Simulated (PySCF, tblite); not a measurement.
# C27H30S3: electronic excitations, NMR shifts, part 2 of 2

tblite 0.8.0 and PySCF 2.14.0. Atoms count from 0. The steps go on from the part before.

## 4. NMR shifts: GIAO KT3/pcSseg-1

The job: settings as JSON, then the geometry in Å.

```
{"job": {"kind": "nmr", "xc": "KT3", "basis": "pcSseg-1", "pop": false}, "charge": 0, "multiplicity": 1}
C     -1.864633    -1.345130     1.343918
C     -1.836576     0.391310    -0.391873
C     -1.950457     2.141924    -2.141586
C     -0.035243    -1.356781    -0.387582
C      0.595767    -2.309087     4.111684
C     -0.149508    -1.383797     3.148719
C      1.405133    -3.350215     3.350397
C     -0.148476    -3.149205     1.383076
C      1.669842    -1.453411     1.454062
C      0.795259    -2.283030     0.528478
C      0.596954    -4.111721     2.308543
C     -1.032375    -2.239395     2.238245
C     -0.286254     3.975388    -2.191870
C      0.677036     3.127886    -1.357030
C     -1.151140     3.058202    -3.056958
C     -0.102097     2.182595    -0.431089
C      1.696069     0.449395    -0.448117
C     -0.101233     0.432253    -2.181990
C      1.536089     2.335604    -2.333351
C      0.677957     1.359123    -3.126536
C      0.814906    -0.447191    -1.302799
C     -1.005178     1.290436    -1.290018
C     -0.285339     2.194029    -3.974245
C     -0.036199     0.387661     1.357081
C      0.814076     1.303518     0.448267
C      0.794422    -0.528290     2.283406
C     -0.947149    -0.481740     0.481400
S      2.763265    -2.491795     2.492852
S      2.905292    -0.511179     0.512823
S      2.844648     1.452431    -1.450018
H     -2.508065    -1.949877     0.700026
H     -2.508925    -0.701884     1.948464
H     -2.482344    -0.245186    -1.002799
H     -2.483104     1.001620     0.244380
H     -2.593480     2.734076    -1.485784
H     -2.592919     1.486161    -2.734396
H     -0.652614    -1.994996    -1.032280
H     -0.132685    -2.814065     4.752555
H      1.267884    -1.732820     4.751138
H     -0.781333    -0.705929     3.735146
H      1.887903    -4.042969     4.043041
H     -0.779663    -3.735396     0.704461
H      1.434846    -2.926865    -0.086103
H     -0.131458    -4.753076     2.812666
H      1.269573    -4.750757     1.732500
H     -1.690754    -2.859038     2.857434
H      0.286882     4.656582    -2.824570
H     -0.921581     4.577026    -1.538148
H      1.321645     3.777726    -0.755109
H     -1.832555     3.664574    -3.663401
H     -0.725178     2.792779     0.234720
H     -0.723694    -0.233600    -2.792786
H      2.062233     3.013321    -3.010621
H      1.323176     0.757877    -3.776509
H      1.450255    -1.067208    -1.946447
H      0.287924     2.827410    -4.654900
H     -0.920260     1.540385    -4.576503
H     -0.654477     1.031470     1.995429
H      1.448701     1.947031     1.069209
H      1.433216     0.086335     2.928171
```

Level: GIAO KT3/pcSseg-1 NMR shielding, non-relativistic, gas phase.

The program printed:

```text
start: PBE on a coarse grid of 47734 points
cycle   1  E = -2239.0127733029  dE =  4.763e+00  |g| = 9.694e-01  |ddm| = 8.443e+00
cycle   2  E = -2238.4585278331  dE =  5.542e-01  |g| = 1.788e+00  |ddm| = 3.359e+00
cycle   3  E = -2239.2418175991  dE = -7.833e-01  |g| = 4.098e-01  |ddm| = 2.970e+00
cycle   4  E = -2239.2765757240  dE = -3.476e-02  |g| = 1.329e-01  |ddm| = 8.575e-01
cycle   5  E = -2239.2801536276  dE = -3.578e-03  |g| = 4.689e-02  |ddm| = 2.148e-01
cycle   6  E = -2239.2805963746  dE = -4.427e-04  |g| = 1.917e-02  |ddm| = 1.005e-01
cycle   7  E = -2239.2806843168  dE = -8.794e-05  |g| = 4.326e-03  |ddm| = 3.375e-02
final grid: 417546 points
cycle   8  E = -2267.3034790525  dE = -8.036e-02  |g| = 2.201e-01  |ddm| = 9.319e-01
cycle   9  E = -2267.3012898754  dE =  2.189e-03  |g| = 1.702e-01  |ddm| = 3.548e-01
cycle  10  E = -2267.3032141695  dE = -1.924e-03  |g| = 1.166e-01  |ddm| = 4.084e-01
cycle  11  E = -2267.3066990915  dE = -3.485e-03  |g| = 2.083e-02  |ddm| = 2.134e-01
cycle  12  E = -2267.3068104511  dE = -1.114e-04  |g| = 4.410e-03  |ddm| = 4.418e-02
cycle  13  E = -2267.3068144132  dE = -3.962e-06  |g| = 1.589e-03  |ddm| = 9.964e-03
cycle  14  E = -2267.3068156154  dE = -1.202e-06  |g| = 4.638e-04  |ddm| = 2.967e-03
cycle  15  E = -2267.3068168389  dE = -1.224e-06  |g| = 1.593e-04  |ddm| = 9.215e-04
cycle  16  E = -2267.3068160889  dE =  7.501e-07  |g| = 3.853e-05  |ddm| = 2.696e-04
converged SCF energy = -2267.3068160889

GIAO shielding tensors (ppm)
atom      isotropic    diamagn.    paramagn.     s11        s22        s33       span
  0 C      133.981     237.876    -103.895    122.995    128.044    150.903     27.908
  1 C      127.127     238.123    -110.996    112.854    113.590    154.938     42.085
  2 C      135.621     238.942    -103.320    127.073    129.195    150.596     23.523
  3 C      128.247     233.369    -105.122    122.144    123.875    138.720     16.576
  4 C      140.542     250.020    -109.479    134.133    139.216    148.276     14.144
  5 C      139.671     241.629    -101.958    131.422    137.457    150.134     18.711
  6 C      141.435     261.840    -120.405    133.988    139.740    150.576     16.587
  7 C      139.688     241.644    -101.956    131.458    137.453    150.153     18.695
  8 C      123.425     240.262    -116.837    116.420    117.418    136.437     20.017
  9 C      131.061     236.313    -105.252    111.727    132.332    149.125     37.398
 10 C      140.570     250.018    -109.449    134.144    139.270    148.295     14.150
 11 C      144.526     249.489    -104.962    136.182    137.431    159.965     23.783
 12 C      140.261     251.894    -111.634    134.936    139.197    146.650     11.714
 13 C      139.884     241.090    -101.206    124.832    141.369    153.451     28.619
 14 C      151.672     254.184    -102.512    144.652    149.985    160.379     15.727
 15 C      132.357     235.919    -103.563    124.009    129.405    143.656     19.647
 16 C      125.774     236.758    -110.985    118.357    121.998    136.966     18.609
 17 C      132.347     235.915    -103.568    123.988    129.408    143.645     19.656
 18 C      134.993     255.669    -120.676    129.995    132.805    142.180     12.185
 19 C      139.865     241.082    -101.217    124.813    141.359    153.422     28.609
 20 C      129.978     233.683    -103.705    111.668    130.650    147.616     35.949
 21 C      150.765     242.691     -91.926    144.359    148.481    159.456     15.097
 22 C      140.235     251.900    -111.665    134.904    139.173    146.626     11.722
 23 C      128.228     233.371    -105.142    122.130    123.847    138.708     16.578
 24 C      129.978     233.692    -103.715    111.654    130.652    147.627     35.973
 25 C      131.036     236.309    -105.273    111.693    132.308    149.108     37.415
 26 C      152.615     240.149     -87.534    147.931    148.451    161.462     13.531
 27 S      381.503    1058.832    -677.329    212.634    436.352    495.524    282.890
 28 S      367.851    1054.496    -686.645    165.008    424.285    514.261    349.253
 29 S      388.673    1057.199    -668.525    205.302    446.708    514.010    308.707
 30 H       30.332      29.653       0.679     25.622     29.875     35.499      9.877
 31 H       30.332      29.654       0.678     25.621     29.874     35.500      9.879
 32 H       30.813      31.159      -0.346     26.240     31.610     34.589      8.349
 33 H       30.814      31.160      -0.346     26.240     31.612     34.589      8.349
 34 H       30.345      29.519       0.826     26.023     29.561     35.451      9.428
 35 H       30.345      29.519       0.826     26.023     29.561     35.451      9.429
 36 H       30.260      31.328      -1.069     26.015     30.634     34.131      8.116
 37 H       29.488      29.301       0.187     25.306     26.873     36.286     10.981
 38 H       28.998      30.211      -1.214     25.811     26.265     34.917      9.107
 39 H       29.936      31.045      -1.109     24.847     29.127     35.834     10.988
 40 H       29.075      31.083      -2.009     24.760     25.089     37.375     12.614
 41 H       29.937      31.047      -1.110     24.849     29.125     35.836     10.987
 42 H       28.995      30.945      -1.950     25.040     29.018     32.926      7.885
 43 H       29.492      29.304       0.188     25.308     26.877     36.290     10.982
 44 H       29.000      30.213      -1.213     25.812     26.265     34.921      9.109
 45 H       30.208      33.933      -3.725     24.615     29.092     36.916     12.301
 46 H       29.765      29.864      -0.100     25.757     27.072     36.466     10.709
 47 H       29.818      30.000      -0.182     26.316     26.834     36.303      9.986
 48 H       29.353      31.065      -1.712     24.312     28.589     35.158     10.846
 49 H       30.002      28.272       1.731     25.594     26.006     38.406     12.813
 50 H       30.149      32.152      -2.003     25.854     30.269     34.326      8.472
 51 H       30.149      32.148      -1.999     25.854     30.268     34.325      8.471
 52 H       29.252      35.630      -6.379     23.437     28.516     35.802     12.365
 53 H       29.351      31.062      -1.711     24.310     28.587     35.156     10.846
 54 H       29.141      29.991      -0.850     25.137     29.348     32.939      7.802
 55 H       29.762      29.864      -0.102     25.754     27.069     36.462     10.708
 56 H       29.816      30.000      -0.184     26.316     26.831     36.299      9.983
 57 H       30.259      31.330      -1.071     26.014     30.633     34.129      8.116
 58 H       29.141      29.995      -0.855     25.136     29.348     32.938      7.802
 59 H       28.992      30.944      -1.952     25.038     29.016     32.923      7.885
```

Wall time 2 min (2 threads of Intel Xeon Platinum 8488C, shared host); peak memory 1.7 GiB.

The references, computed at this level on geometries of the same kind, shield at (ppm): 1H TMS 31.76, 13C TMS 184.7. Their shielding less the atom's gives the shift. The references are single molecules in the gas phase. Atoms listed in one row are averaged.

```
   atoms                            environment  σ (ppm)  δ (ppm)
      C8              carbon bonded to 2 C, 2 S    123.4     61.3
     C16              carbon bonded to 2 C, 2 S    125.8     58.9
      C1              carbon bonded to 2 C, 2 H    127.1     57.6
 C3, C23                carbon bonded to 3 C, H    128.2     56.5
C20, C24                carbon bonded to 3 C, H    130.0     54.7
 C9, C25                carbon bonded to 3 C, H    131.0     53.7
C15, C17                carbon bonded to 3 C, H    132.4     52.4
      C0              carbon bonded to 2 C, 2 H    134.0     50.7
     C18             carbon bonded to 2 C, S, H    135.0     49.7
      C2              carbon bonded to 2 C, 2 H    135.6     49.1
  C5, C7                carbon bonded to 3 C, H    139.7     45.0
C13, C19                carbon bonded to 3 C, H    139.9     44.8
C12, C22              carbon bonded to 2 C, 2 H    140.2     44.5
 C4, C10              carbon bonded to 2 C, 2 H    140.6     44.2
      C6             carbon bonded to 2 C, S, H    141.4     43.3
     C11                carbon bonded to 3 C, H    144.5     40.2
     C21                   carbon bonded to 4 C    150.8     34.0
     C14                carbon bonded to 3 C, H    151.7     33.1
     C26                   carbon bonded to 4 C    152.6     32.1
H42, H59     hydrogen on a carbon bonded to 3 C    28.99     2.77
H38, H44     hydrogen on a carbon bonded to 2 C    29.00     2.76
     H40  hydrogen on a carbon bonded to 2 C, S    29.07     2.69
H54, H58     hydrogen on a carbon bonded to 3 C    29.14     2.62
     H52  hydrogen on a carbon bonded to 2 C, S    29.25     2.51
H48, H53     hydrogen on a carbon bonded to 3 C    29.35     2.41
H37, H43     hydrogen on a carbon bonded to 2 C    29.49     2.27
H46, H55     hydrogen on a carbon bonded to 2 C    29.76     2.00
H47, H56     hydrogen on a carbon bonded to 2 C    29.82     1.94
H39, H41     hydrogen on a carbon bonded to 3 C    29.94     1.82
     H49     hydrogen on a carbon bonded to 3 C    30.00     1.76
H50, H51     hydrogen on a carbon bonded to 3 C    30.15     1.61
     H45     hydrogen on a carbon bonded to 3 C    30.21     1.55
H36, H57     hydrogen on a carbon bonded to 3 C    30.26     1.50
H30, H31     hydrogen on a carbon bonded to 2 C    30.33     1.43
H34, H35     hydrogen on a carbon bonded to 2 C    30.35     1.41
H32, H33     hydrogen on a carbon bonded to 2 C    30.81     0.95
     S28                   sulfur bonded to 2 C      368        –
     S27                   sulfur bonded to 2 C      382        –
     S29                   sulfur bonded to 2 C      389        –
```

Ring of atoms C0, C3, C7, C9, C11, C26: NICS(0) -2.3, NICS(1) -2.2, NICS(1)zz -2.0 ppm (means of both faces).

The two faces differ (NICS(1)zz 1.3 and -5.3 ppm).

Ring of atoms C1, C3, C17, C20, C21, C26: NICS(0) -2.4, NICS(1) -2.4, NICS(1)zz -1.9 ppm (means of both faces).

The two faces differ (NICS(1)zz 1.4 and -5.2 ppm).

Ring of atoms C2, C12, C13, C14, C15, C21: NICS(0) -2.0, NICS(1) -1.9, NICS(1)zz -2.1 ppm (means of both faces).

The two faces differ (NICS(1)zz 2.0 and -6.2 ppm).

## 5. Summary of results

What follows sums up all 2 parts.

| quantity | value |
| --- | --- |
| lowest singlet (PBE0/6-31G*) | 4.99 eV (249 nm), f = 0.000 |
| brightest single state of those computed | state 4, 5.88 eV, f = 0.001 |
| lowest triplet | 4.57 eV |
| 13C shifts against TMS (KT3/pcSseg-1, means over atoms taken as alike) | 61.3, 58.9, 57.6, 56.5, 54.7, 53.7, 52.4, 50.7, 49.7, 49.1, 45.0, 44.8, 44.5, 44.2 ppm and more |
| 1H shifts against TMS (KT3/pcSseg-1, means over atoms taken as alike) | 2.77, 2.76, 2.69, 2.62, 2.51, 2.41, 2.27, 2.00, 1.94, 1.82, 1.76, 1.61, 1.55, 1.50 ppm and more |
| shieldings of S (KT3/pcSseg-1) | S28 367.9, S27 381.5, S29 388.7 ppm |

In words: The lowest singlet, at 4.99 eV, is HOMO−2→LUMO 0.59, HOMO−1→LUMO 0.20 and is dark. The lowest triplet lies 0.42 eV below the lowest singlet (triplets in Tamm-Dancoff, singlets in full TDDFT). At KT3/pcSseg-1: Shielding is most anisotropic at S28 (span 349 ppm, paramagnetic term -687 ppm).
